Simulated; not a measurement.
# Ca2F: a trial structure relaxed, part 4 of 4

Where does Ca2F go from the start given, marcasite type (Pnnm, No. 58)?

DFT r2SCAN, scalar-relativistic, plane waves, PAW. Earlier steps stand in the parts before.

### 5 Full relaxation (candidate A)

input.yaml reads:

```yaml
crystal:
  lattice:
    - [6.1208165483, 0.0, 0.0]
    - [0.0, 7.7319627383, 0.0]
    - [0.0, 0.0, 3.4773377985]
  atoms:
    - { symbol: Ca, position: [0.2635989692, 0.3891584142, 0.0] }
    - { symbol: Ca, position: [0.7364010308, 0.6108415858, 0.0] }
    - { symbol: Ca, position: [0.7635989692, 0.1108415858, 0.5] }
    - { symbol: Ca, position: [0.2364010308, 0.8891584142, 0.5] }
    - { symbol: F, position: [0.0, 0.0, 0.0] }
    - { symbol: F, position: [0.5, 0.5, 0.5] }
basis:
  ecutwfc: 500
kpoints:
  mp_grid: { grid: [6, 6, 12] }
hamiltonian:
  xc: r2scan
scf:
  occupations: { method: gaussian, width: 0.1 }
output:
  forces: true
  stress: true
  eigenvalues: true
relax:
  adjacent_minimum: "off"
  f_tol: 0.01
  max_steps: 80
  cell: { stress_tol: 0.05 }
```

Command:

```sh
> dft run input.yaml --threads 1 --pin off --max-ram 3072MiB --backend cpu --events-out ev --progress --plain --runs-dir out
```

Log:

```text
Warning: RAYON_NUM_THREADS=1 ignored (pool sized by the plan → 1); use --threads N
Engine: dft, aarch64-unknown-linux-gnu
Pseudopotentials: kind: paw
Pseudopotential: Ca, paw, valence charge 10, recommended cutoff 500 eV (meta_gga), Ca.paw
Pseudopotential: F, paw, valence charge 7, recommended cutoff 500 eV (meta_gga), F.paw
Functional definition: r2SCAN
  parameter k0 = 0.174
  parameter k1 = 0.065
  parameter a1 = 4.9479
  exchange = r2scan_x(k0 = k0, k1 = k1, a1 = a1)
  correlation = r2scan_c
Crystal: 6 atoms, lattice volume = 164.568 Å³
Basis set: ecut = 500 eV, 4159 PW (Γ), exchange–correlation on 180×240×108 points (64 copies of the dense FFT grid, shifted against one another)
Bands: 33, of which v1, the nominal top of the filled ones, is band 27 counted from 1 (26 counted from 0)
Symmetry: 8 space group operations
Space group: Pnnm (ITA 58), of the structure as read, at distance tolerance 5.5e-5 Å
k-points: 112 of 432
Non-local potential: Ca, projectors of the file, l = 0: 3, l = 1: 2, l = 2: 2
Non-local potential: F, projectors of the file, l = 0: 2, l = 1: 2, l = 2: 1
PAW form: soft (Blöchl's): semilocal exchange-correlation on the pseudo side does not see the compensation charge
PAW frozen core: Ca, regenerated for the run's functional (the file was generated under x = pbe(κ = 0.804, μ = 0.2195149727645171), c = pbe(β = 0.06672455060314922))
PAW frozen core: F, regenerated for the run's functional (the file was generated under x = pbe(κ = 0.804, μ = 0.2195149727645171), c = pbe(β = 0.06672455060314922))
PAW one-centre angular grid: Ca, 302 points (default); XC on 160 Gauss nodes
PAW one-centre angular grid: F, 302 points (default); XC on 160 Gauss nodes
Initial density: superposition of atomic densities (neutral atoms: chi_scale 0, normalization atom), corrected by the library's trained network
Initial wavefunctions: pseudopotential atomic-orbital guess
Functional: x = r2scan, c = r2scan; τ floored in thin density (d = 2e-4 eV/Å³)
SCF iter   1: F=—  HF=-8910.999572 eV  |F-HF|=—  |Δ(HF+E_count)|=         —  Δρ=8.85e-3  dr2=1.48e-1  dr2_τ=7.51e-2  ethr=1.77e-3  ⟨swp⟩=8.9  Hψ=18244  notcnv=0
preconditioner: auto → Kerker (q_TF=auto, 2.266 Å⁻¹)  [metal: Δε(μ)=0.014 eV  Ē_g=7.216 eV  σ=0.100 eV  W_gap=0.08  n_scr=38 (ndim 8)  ℏωp=12.3 eV  f_vac=0.000  D(μ)=4.49/eV (n_scr^D=30)]
SCF iter   2: F=—  HF=-8911.112927 eV  |F-HF|=—  |Δ(HF+E_count)|=   1.13e-1  Δρ=3.94e-3  dr2=3.52e-2  dr2_τ=1.28e-3  ethr=2.73e-4  ⟨swp⟩=2.0  Hψ=7753  notcnv=0  defer=87
SCF iter   3: F=—  HF=-8911.103673 eV  |F-HF|=—  |Δ(HF+E_count)|=   9.25e-3  Δρ=1.47e-3  dr2=6.63e-3  dr2_τ=2.28e-4  ethr=6.52e-5  ⟨swp⟩=3.0  Hψ=6587  notcnv=0  defer=87
SCF iter   4: F=—  HF=-8911.102663 eV  |F-HF|=—  |Δ(HF+E_count)|=   1.01e-3  Δρ=5.36e-4  dr2=6.66e-4  dr2_τ=3.15e-5  ethr=1.23e-5  ⟨swp⟩=3.0  Hψ=6854  notcnv=0  defer=87
SCF iter   5: F=—  HF=-8911.102669 eV  |F-HF|=—  |Δ(HF+E_count)|=   5.56e-6  Δρ=1.70e-4  dr2=5.78e-5  dr2_τ=3.39e-6  ethr=1.23e-6  ⟨swp⟩=2.0  Hψ=4623  notcnv=0  defer=87
SCF iter   6: F=—  HF=-8911.102450 eV  |F-HF|=—  |Δ(HF+E_count)|=   2.18e-4  Δρ=4.71e-5  dr2=9.12e-6  dr2_τ=2.49e-7  ethr=1.07e-7  ⟨swp⟩=2.0  Hψ=6129  notcnv=0  defer=87
SCF iter   7: F=—  HF=-8911.102448 eV  |F-HF|=—  |Δ(HF+E_count)|=   1.88e-6  Δρ=2.18e-5  dr2=6.75e-7  dr2_τ=7.07e-8  ethr=1.69e-8  ⟨swp⟩=2.9  Hψ=6587  notcnv=0  defer=87
SCF iter   8: F=-8911.102448 eV  HF=-8911.102448 eV  |F-HF|=2.07e-9  |Δ(HF+E_count)|=   1.16e-7  Δρ=4.68e-6  dr2=5.50e-8  dr2_τ=2.49e-9  ethr=1.85e-10  ⟨swp⟩=10.8  Hψ=17790  notcnv=0
SCF 1 converged in 8 iterations: F = -8911.102448 eV  dr2 = 5.50e-8
relax step   1: F+E_penalty+E_count = -8911.10244834 eV  Δ(F+E_penalty+E_count) = +0.000e0 eV  max|allowed force component| = 2.416e-2 eV/Å  Δτ_max = 0.0000 Å  P = -0.024 GPa  Ω = 164.568 Å³  (8 SCF iters, dr2 threshold 1.00e-7 eV, accepted)
Crystal: 6 atoms, lattice volume = 166.237 Å³
Basis set: ecut = 500 eV, 4207 PW (Γ), exchange–correlation on 180×240×108 points (64 copies of the dense FFT grid, shifted against one another)
Initial density: handed on by an earlier stage of this run
Initial wavefunctions: those handed on with the density
iter 1 solved again at ethr=2.34e-5 eV; its pass at ethr=3.10e-3 eV (dr2=1.27e-2 eV) is discarded
SCF iter   1: F=—  HF=-8911.038229 eV  |F-HF|=—  |Δ(HF+E_count)|=         —  Δρ=2.39e-3  dr2=1.30e-2  dr2_τ=1.00e-1  ethr=2.34e-5  ⟨swp⟩=1.8  Hψ=20639  notcnv=0
preconditioner: auto → Kerker (q_TF=auto, 2.262 Å⁻¹)  [metal: Δε(μ)=0.005 eV  Ē_g=7.007 eV  σ=0.100 eV  W_gap=0.03  n_scr=38 (ndim 8)  ℏωp=12.2 eV  f_vac=0.000  D(μ)=4.55/eV (n_scr^D=30)]
SCF iter   2: F=—  HF=-8911.101233 eV  |F-HF|=—  |Δ(HF+E_count)|=   6.30e-2  Δρ=1.10e-3  dr2=3.87e-3  dr2_τ=1.78e-4  ethr=2.34e-5  ⟨swp⟩=2.0  Hψ=7392  notcnv=0
SCF iter   3: F=—  HF=-8911.100300 eV  |F-HF|=—  |Δ(HF+E_count)|=   9.33e-4  Δρ=4.92e-4  dr2=1.17e-3  dr2_τ=4.70e-5  ethr=7.17e-6  ⟨swp⟩=2.5  Hψ=6335  notcnv=0
SCF iter   4: F=—  HF=-8911.100086 eV  |F-HF|=—  |Δ(HF+E_count)|=   2.15e-4  Δρ=2.05e-4  dr2=1.30e-4  dr2_τ=9.43e-6  ethr=2.17e-6  ⟨swp⟩=2.2  Hψ=4934  notcnv=0
SCF iter   5: F=—  HF=-8911.099864 eV  |F-HF|=—  |Δ(HF+E_count)|=   2.22e-4  Δρ=7.62e-5  dr2=9.89e-6  dr2_τ=1.22e-6  ethr=2.40e-7  ⟨swp⟩=2.7  Hψ=6449  notcnv=0
SCF iter   6: F=—  HF=-8911.099869 eV  |F-HF|=—  |Δ(HF+E_count)|=   5.61e-6  Δρ=2.80e-5  dr2=2.21e-6  dr2_τ=8.26e-8  ethr=1.83e-8  ⟨swp⟩=2.0  Hψ=6060  notcnv=0
SCF iter   7: F=-8911.099869 eV  HF=-8911.099869 eV  |F-HF|=5.65e-9  |Δ(HF+E_count)|=   1.14e-7  Δρ=7.46e-6  dr2=1.40e-7  dr2_τ=5.44e-9  ethr=8.73e-10  ⟨swp⟩=4.8  Hψ=17259  notcnv=0
SCF 2 converged in 7 iterations: F = -8911.099869 eV  dr2 = 1.40e-7
relax step   2: F+E_penalty+E_count = -8911.09986941 eV  Δ(F+E_penalty+E_count) = +2.579e-3 eV  max|allowed force component| = 4.953e-2 eV/Å  Δτ_max = 0.0209 Å  P = -0.102 GPa  Ω = 166.237 Å³  energy of the carried Pulay correction = -3.695e-4 eV  (7 SCF iters, dr2 threshold 4.71e-7 eV, rejected (line search))
Crystal: 6 atoms, lattice volume = 165.309 Å³
Basis set: ecut = 500 eV, 4183 PW (Γ), exchange–correlation on 180×240×108 points (64 copies of the dense FFT grid, shifted against one another)
iter 1 solved again at ethr=1.21e-5 eV; its pass at ethr=3.10e-3 eV (dr2=6.54e-3 eV) is discarded
SCF iter   1: F=—  HF=-8911.061178 eV  |F-HF|=—  |Δ(HF+E_count)|=         —  Δρ=1.69e-3  dr2=7.10e-3  dr2_τ=9.26e-2  ethr=1.21e-5  ⟨swp⟩=1.7  Hψ=20600  notcnv=0
preconditioner: auto → Kerker (q_TF=auto, 2.264 Å⁻¹)  [metal: Δε(μ)=0.004 eV  Ē_g=6.908 eV  σ=0.100 eV  W_gap=0.02  n_scr=38 (ndim 8)  ℏωp=12.3 eV  f_vac=0.000  D(μ)=4.60/eV (n_scr^D=38)]
SCF iter   2: F=—  HF=-8911.105835 eV  |F-HF|=—  |Δ(HF+E_count)|=   4.47e-2  Δρ=9.55e-4  dr2=3.18e-3  dr2_τ=1.09e-4  ethr=1.21e-5  ⟨swp⟩=2.0  Hψ=7392  notcnv=0
SCF iter   3: F=—  HF=-8911.104851 eV  |F-HF|=—  |Δ(HF+E_count)|=   9.84e-4  Δρ=6.08e-4  dr2=6.73e-4  dr2_τ=6.99e-5  ethr=5.90e-6  ⟨swp⟩=2.0  Hψ=6026  notcnv=0
SCF iter   4: F=—  HF=-8911.104817 eV  |F-HF|=—  |Δ(HF+E_count)|=   3.37e-5  Δρ=2.09e-4  dr2=7.74e-5  dr2_τ=1.21e-5  ethr=1.25e-6  ⟨swp⟩=2.0  Hψ=4715  notcnv=0
SCF iter   5: F=—  HF=-8911.104838 eV  |F-HF|=—  |Δ(HF+E_count)|=   2.14e-5  Δρ=8.90e-5  dr2=1.96e-5  dr2_τ=1.87e-6  ethr=1.43e-7  ⟨swp⟩=2.0  Hψ=6076  notcnv=0
SCF iter   6: F=—  HF=-8911.104837 eV  |F-HF|=—  |Δ(HF+E_count)|=   8.49e-7  Δρ=3.19e-5  dr2=2.84e-6  dr2_τ=9.77e-8  ethr=3.64e-8  ⟨swp⟩=2.0  Hψ=6056  notcnv=0
SCF iter   7: F=—  HF=-8911.104631 eV  |F-HF|=—  |Δ(HF+E_count)|=   2.06e-4  Δρ=7.84e-6  dr2=1.47e-7  dr2_τ=1.03e-8  ethr=5.25e-9  ⟨swp⟩=3.0  Hψ=6537  notcnv=0
SCF iter   8: F=—  HF=-8911.104631 eV  |F-HF|=—  |Δ(HF+E_count)|=   1.98e-8  Δρ=2.38e-6  dr2=8.42e-9  dr2_τ=1.32e-9  ethr=2.72e-10  ⟨swp⟩=2.0  Hψ=6000  notcnv=0
SCF iter   9: F=—  HF=-8911.104631 eV  |F-HF|=—  |Δ(HF+E_count)|=   6.79e-9  Δρ=1.07e-6  dr2=1.33e-9  dr2_τ=3.18e-10  ethr=1.56e-11  ⟨swp⟩=2.0  Hψ=5875  notcnv=0
SCF iter  10: F=-8911.104631 eV  HF=-8911.104631 eV  |F-HF|=1.46e-11  |Δ(HF+E_count)|=   1.48e-9  Δρ=1.28e-7  dr2=2.61e-11  dr2_τ=2.65e-12  ethr=1.00e-12  ⟨swp⟩=3.6  Hψ=17054  notcnv=0
SCF 3 converged in 10 iterations: F = -8911.104631 eV  dr2 = 2.61e-11
relax step   3: F+E_penalty+E_count = -8911.10463130 eV  Δ(F+E_penalty+E_count) = -2.183e-3 eV  max|allowed force component| = 1.204e-2 eV/Å  Δτ_max = 0.0051 Å  P = -0.036 GPa  Ω = 165.309 Å³  energy of the carried Pulay correction = -1.648e-4 eV  (10 SCF iters, accepted)
Crystal: 6 atoms, lattice volume = 165.465 Å³
Basis set: ecut = 500 eV, 4195 PW (Γ), exchange–correlation on 180×240×108 points (64 copies of the dense FFT grid, shifted against one another)
iter 1 solved again at ethr=5.64e-7 eV; its pass at ethr=3.10e-3 eV (dr2=3.04e-4 eV) is discarded
SCF iter   1: F=—  HF=-8911.102917 eV  |F-HF|=—  |Δ(HF+E_count)|=         —  Δρ=4.07e-4  dr2=3.26e-4  dr2_τ=4.16e-3  ethr=5.64e-7  ⟨swp⟩=2.9  Hψ=19304  notcnv=0
preconditioner: auto → Kerker (q_TF=auto, 2.264 Å⁻¹)  [metal: Δε(μ)=0.009 eV  Ē_g=6.955 eV  σ=0.100 eV  W_gap=0.05  n_scr=38 (ndim 8)  ℏωp=12.2 eV  f_vac=0.000  D(μ)=4.60/eV (n_scr^D=38)]
SCF iter   2: F=—  HF=-8911.104963 eV  |F-HF|=—  |Δ(HF+E_count)|=   2.05e-3  Δρ=2.13e-4  dr2=1.16e-4  dr2_τ=6.79e-6  ethr=5.64e-7  ⟨swp⟩=2.0  Hψ=6785  notcnv=0
SCF iter   3: F=—  HF=-8911.104924 eV  |F-HF|=—  |Δ(HF+E_count)|=   3.88e-5  Δρ=1.17e-4  dr2=3.06e-5  dr2_τ=2.72e-6  ethr=2.14e-7  ⟨swp⟩=2.4  Hψ=6203  notcnv=0
SCF iter   4: F=—  HF=-8911.104920 eV  |F-HF|=—  |Δ(HF+E_count)|=   4.92e-6  Δρ=4.63e-5  dr2=6.19e-6  dr2_τ=5.31e-7  ethr=5.67e-8  ⟨swp⟩=2.0  Hψ=4680  notcnv=0
SCF iter   5: F=—  HF=-8911.104712 eV  |F-HF|=—  |Δ(HF+E_count)|=   2.07e-4  Δρ=2.57e-5  dr2=7.96e-7  dr2_τ=1.54e-7  ethr=1.15e-8  ⟨swp⟩=2.0  Hψ=5999  notcnv=0
SCF iter   6: F=—  HF=-8911.104713 eV  |F-HF|=—  |Δ(HF+E_count)|=   5.78e-7  Δρ=7.63e-6  dr2=9.92e-8  dr2_τ=6.44e-9  ethr=1.47e-9  ⟨swp⟩=2.0  Hψ=6060  notcnv=0
SCF iter   7: F=—  HF=-8911.104713 eV  |F-HF|=—  |Δ(HF+E_count)|=   4.30e-8  Δρ=2.53e-6  dr2=9.80e-9  dr2_τ=1.42e-9  ethr=1.84e-10  ⟨swp⟩=2.0  Hψ=6283  notcnv=0
SCF iter   8: F=-8911.104713 eV  HF=-8911.104713 eV  |F-HF|=8.73e-11  |Δ(HF+E_count)|=   5.83e-9  Δρ=3.93e-7  dr2=3.50e-10  dr2_τ=4.15e-11  ethr=1.68e-11  ⟨swp⟩=4.3  Hψ=13008  notcnv=0
SCF 4 converged in 8 iterations: F = -8911.104713 eV  dr2 = 3.50e-10
relax step   4: F+E_penalty+E_count = -8911.10471289 eV  Δ(F+E_penalty+E_count) = -8.159e-5 eV  max|allowed force component| = 4.574e-3 eV/Å  Δτ_max = 0.0045 Å  P = -0.034 GPa  Ω = 165.465 Å³  energy of the carried Pulay correction = -1.993e-4 eV  (8 SCF iters, dr2 threshold 9.06e-9 eV, accepted)
Initial wavefunctions: pseudopotential atomic-orbital guess (no wavefunctions were taken with the density)
iter 1 solved again at ethr=2.54e-8 eV; its pass at ethr=3.10e-3 eV (dr2=1.37e-5 eV) is discarded
SCF iter   1: F=—  HF=-8911.105070 eV  |F-HF|=—  |Δ(HF+E_count)|=         —  Δρ=5.19e-5  dr2=1.44e-7  dr2_τ=3.38e-7  ethr=2.54e-8  ⟨swp⟩=3.8  Hψ=29752  notcnv=0
preconditioner: auto → Kerker (q_TF=auto, 2.264 Å⁻¹)  [metal: Δε(μ)=0.009 eV  Ē_g=6.947 eV  σ=0.100 eV  W_gap=0.05  n_scr=38 (ndim 8)  ℏωp=12.2 eV  f_vac=0.000  D(μ)=4.60/eV (n_scr^D=38)]
SCF iter   2: F=—  HF=-8911.104899 eV  |F-HF|=—  |Δ(HF+E_count)|=   1.71e-4  Δρ=2.64e-5  dr2=3.55e-8  dr2_τ=4.71e-7  ethr=2.67e-10  ⟨swp⟩=2.0  Hψ=6355  notcnv=0
SCF iter   3: F=—  HF=-8911.104909 eV  |F-HF|=—  |Δ(HF+E_count)|=   1.03e-5  Δρ=2.37e-6  dr2=4.05e-9  dr2_τ=1.64e-9  ethr=6.57e-11  ⟨swp⟩=2.0  Hψ=6806  notcnv=0
SCF iter   4: F=—  HF=-8911.104909 eV  |F-HF|=—  |Δ(HF+E_count)|=   2.67e-8  Δρ=7.45e-7  dr2=5.73e-10  dr2_τ=1.69e-10  ethr=7.51e-12  ⟨swp⟩=2.0  Hψ=6292  notcnv=0
SCF iter   5: F=—  HF=-8911.104909 eV  |F-HF|=—  |Δ(HF+E_count)|=   4.61e-9  Δρ=1.98e-7  dr2=6.59e-11  dr2_τ=1.15e-11  ethr=1.06e-12  ⟨swp⟩=2.0  Hψ=6355  notcnv=0
SCF iter   6: F=-8911.104909 eV  HF=-8911.104909 eV  |F-HF|=1.82e-12  |Δ(HF+E_count)|=  2.75e-10  Δρ=5.26e-8  dr2=8.20e-12  dr2_τ=2.15e-13  ethr=1.00e-12  ⟨swp⟩=6.8  Hψ=14538  notcnv=0
SCF 5 converged in 6 iterations: F = -8911.104909 eV  dr2 = 8.20e-12
relax step   5: F+E_penalty+E_count = -8911.10490935 eV  Δ(F+E_penalty+E_count) = -1.965e-4 eV  max|allowed force component| = 4.555e-3 eV/Å  Δτ_max = 0.0000 Å  P = -0.034 GPa  Ω = 165.465 Å³  stress off target by 4.70e-2 GPa  SCF on the basis re-selected at this cell (its energy is not comparable with the rows above)  (6 SCF iters)
basis re-selected at this cell: Δ(F+E_penalty+E_count) = -1.965e-4 eV, ΔP = -0.001 GPa vs the last step (what re-selecting the basis moved, of the pressure what is left beyond the Pulay correction that the steps carried, after the strain that the cell walked since its last selection, with what the two solves' SCF thresholds leave and, on support functions, any second-order correction that the steps lacked; it is no measure of the basis error at this ecutwfc). This SCF's stress stands 4.70e-2 GPa from its target on what of the cell is left free (relax.cell.stress_tol is 5.00e-2 GPa) and its largest allowed force component is 4.56e-3 eV/Å (relax.f_tol is 1.00e-2 eV/Å): within both
SCF converged after 6 iterations
Free energy (F): -8911.104909 eV
Harris-Foulkes:  -8911.104909 eV  (|F-HF|=1.82e-12)
Internal energy: -8911.081916 eV  (E = F + TS)
E sigma→0 (E₀):  -8911.093413 eV
Entropy (-TS):   -0.022993 eV (-3.832 meV/atom)
Fermi energy:    6.294035 eV
--- Per-component energies (eV) ---
  E_band       = -806.851289
  E_kinetic    = 1521.298707
  E_local      = -4893.231562  (includes V_loc(G=0)·N_el)
  E_nonlocal   = 397.759360
  E_hartree    = 1744.569751
  E_xc         = -701.647591
  E_vxc        = -1002.413003  (∫ρ·V_xc dr)
  E_paw        = -3860.476900  (= ΣΔE_a)
  E_vpaw       = -382.959017  (= ΣTr[D̂ρ^β])
  E_aug_tail   = 0.002070  (compensation charges beyond the density's cutoff)
  E_vtau       = 63.552708  (kinetic-family band-sum trace: ∫τ·v_τ [+ j·A + Jᵃ·Aᵃ] dr)
  E_ewald      = -3118.410306
  E_core_change = -0.945444  (= ΣΔE_core)
  E_smearing   = -0.022993  (= −TS)
  E_closure    = -0.000000  (closes the sum)
  Σ components = -8911.104909   (vs F -8911.104909, Δ=0.00e0)
--- Forces (eV/Å), atoms counted from 1 ---
  atom   1  Ca    -0.00455507     0.00228757    -0.00000000
  atom   2  Ca     0.00455507    -0.00228757     0.00000000
  atom   3  Ca    -0.00455507    -0.00228757    -0.00000000
  atom   4  Ca     0.00455507     0.00228757     0.00000000
  atom   5  F      0.00000000    -0.00000000     0.00000000
  atom   6  F      0.00000000    -0.00000000     0.00000000
  max |Σ_I F_I| component: 3.47e-18 eV/Å
--- Stress (GPa, compression-positive) ---
       -0.020077       0.000000       0.000000
        0.000000      -0.035824       0.000000
        0.000000       0.000000      -0.047041
  P = ⅓ Tr σ = -0.0343 GPa (-0.343 kbar)
--- Band table (eV; the first three rows and the last of 112) ---
  k-point 0: bands = ["-37.8538", "-37.8467", "-37.8268", "-37.8255", "-21.3180", "-21.2951", "-17.9625", "-17.9340", "-17.9187", "-17.8971", "-17.8789", "-17.8653", "-17.8649", "-17.8521", "-17.8364", "-17.8340", "-17.8281", "-17.8249", "-1.9042", "-1.8943", "-1.7311", "-1.7076", "-1.3867", "-1.3826", "2.7770", "5.2968", "5.5237", "6.1638", "6.7415", "7.2399", "7.5862", "7.8820", "8.4178"]
  k-point 1: bands = ["-37.8520", "-37.8452", "-37.8253", "-37.8241", "-21.3172", "-21.2952", "-17.9592", "-17.9372", "-17.9237", "-17.9196", "-17.9169", "-17.8946", "-17.8634", "-17.8556", "-17.8534", "-17.8466", "-17.7919", "-17.7866", "-1.8897", "-1.8809", "-1.7623", "-1.7326", "-1.3789", "-1.3763", "2.8904", "5.3575", "5.5579", "6.2229", "6.7877", "7.2485", "7.6596", "7.9308", "8.4690"]
  k-point 2: bands = ["-37.8471", "-37.8410", "-37.8212", "-37.8201", "-21.3155", "-21.2963", "-17.9980", "-17.9862", "-17.9501", "-17.9232", "-17.9171", "-17.9006", "-17.8946", "-17.8920", "-17.8593", "-17.8452", "-17.7635", "-17.7592", "-1.8528", "-1.8467", "-1.8413", "-1.7994", "-1.3587", "-1.3577", "3.2144", "5.5230", "5.6628", "6.3870", "6.8829", "7.2894", "7.8160", "8.0851", "8.6188"]
  k-point 111: bands = ["-37.8203", "-37.8203", "-37.8092", "-37.8092", "-21.3113", "-21.3113", "-18.1019", "-18.1019", "-18.0589", "-18.0589", "-17.9029", "-17.9029", "-17.8875", "-17.8875", "-17.8401", "-17.8401", "-17.8296", "-17.8296", "-2.0662", "-2.0662", "-1.7430", "-1.7430", "-1.2821", "-1.2821", "6.1770", "6.1770", "6.5356", "6.5356", "6.6471", "6.6471", "8.0681", "8.0681", "8.1077"]
--- Relaxed structure (4 steps of the walk, 3 accepted, 1 SCFs on fresh bases) ---
  F+E_penalty+E_count = -8911.10490935 eV   max|allowed force component| = 4.555e-3 eV/Å   (the final SCF, on the basis selected at the relaxed cell)
  cell:  # Å, volume = 165.4649 Å³
    - [6.1522615102068166, 7.52897567749869e-34, -1.0755679539283843e-34]
    - [9.510783232370394e-34, 7.775021684127327, 1.4528241175192594e-19]
    - [-6.110480638550192e-35, 6.533865189749859e-20, 3.4591497003177034]
  atoms:
    - { symbol: Ca, position: [0.2643797023334728, 0.390222331111569, 1.313199829085938e-19] }
    - { symbol: Ca, position: [0.7356202976665274, 0.6097776688884308, -1.3131998290859378e-19] }
    - { symbol: Ca, position: [0.7643797023334727, 0.10977766888843088, 0.49999999999999994] }
    - { symbol: Ca, position: [0.2356202976665272, 0.8902223311115689, 0.49999999999999994] }
    - { symbol: F, position: [-1.1808905603034631e-20, -4.674113629281345e-20, -2.3077160076524796e-36] }
    - { symbol: F, position: [0.5, 0.49999999999999994, 0.49999999999999994] }
```

Wall time 6.9 min (1 thread of Arm Neoverse V1, shared host); peak memory 1 GiB.

The steps of the relaxation:

| step | energy from step 1 (eV/cell) | largest force component (eV/Å) | pressure (GPa) | volume (Å³) |
| --- | --- | --- | --- | --- |
| 1 | 0.0000 | 0.0242 | -0.02 | 164.57 |
| 2 | 0.0026 | 0.0495 | -0.10 | 166.24 |
| 3 | -0.0022 | 0.0120 | -0.04 | 165.31 |
| 4 | -0.0023 | 0.0046 | -0.03 | 165.46 |
| 5 | -0.0025 | 0.0046 | -0.03 | 165.46 |

Step 1 is the start. Step 5 repeats the geometry before it on a plane-wave basis chosen anew for that cell, so its energy need not be comparable with the rows above. Step 2 was tried and not accepted.

|  | before | after | change |
| --- | --- | --- | --- |
| a (Å) | 6.121 | 6.152 | +0.5 % |
| b (Å) | 7.732 | 7.775 | +0.6 % |
| c (Å) | 3.477 | 3.459 | -0.5 % |
| volume (Å³/atom) | 27.43 | 27.58 | +0.5 % |
| shortest distance (Å) | 2.419 | 2.413 | -0.3 % |
| space group (0.01 Å) | Pnnm | Pnnm | same |

The run keeps the 8 symmetry operations of the start, so it could not have lowered the symmetry.

### 6 Ranking

What follows sums up all 4 parts.

Formation energies count from the elements, computed with the same settings in runs not shown here.

Rows marked E are candidates relaxed earlier by the same steps.

```
candidate                          start  space group at the end  atoms  volume (Å³/atom)  energy above the lowest (meV/atom)  gap on the mesh (eV)  formation energy (eV/atom)
        A  marcasite type (Pnnm, No. 58)                    Pnnm      6             27.58                                 0.0                  0.00                      -1.780
       E1    AlB2 type (P6/mmm, No. 191)                  P6/mmm      3             34.14                              1426.9                  0.00                      -0.354
```

In words: The lowest is A, in Pnnm; E1 follows 1427 meV/atom higher. Other structures, not tried here, may lie lower. With -1.78 eV/atom the lowest lies under the elements, which doesn't yet make it stable against other compounds of them. The final runs have no spin polarisation, so no magnetic state was tried and one may lie lower.
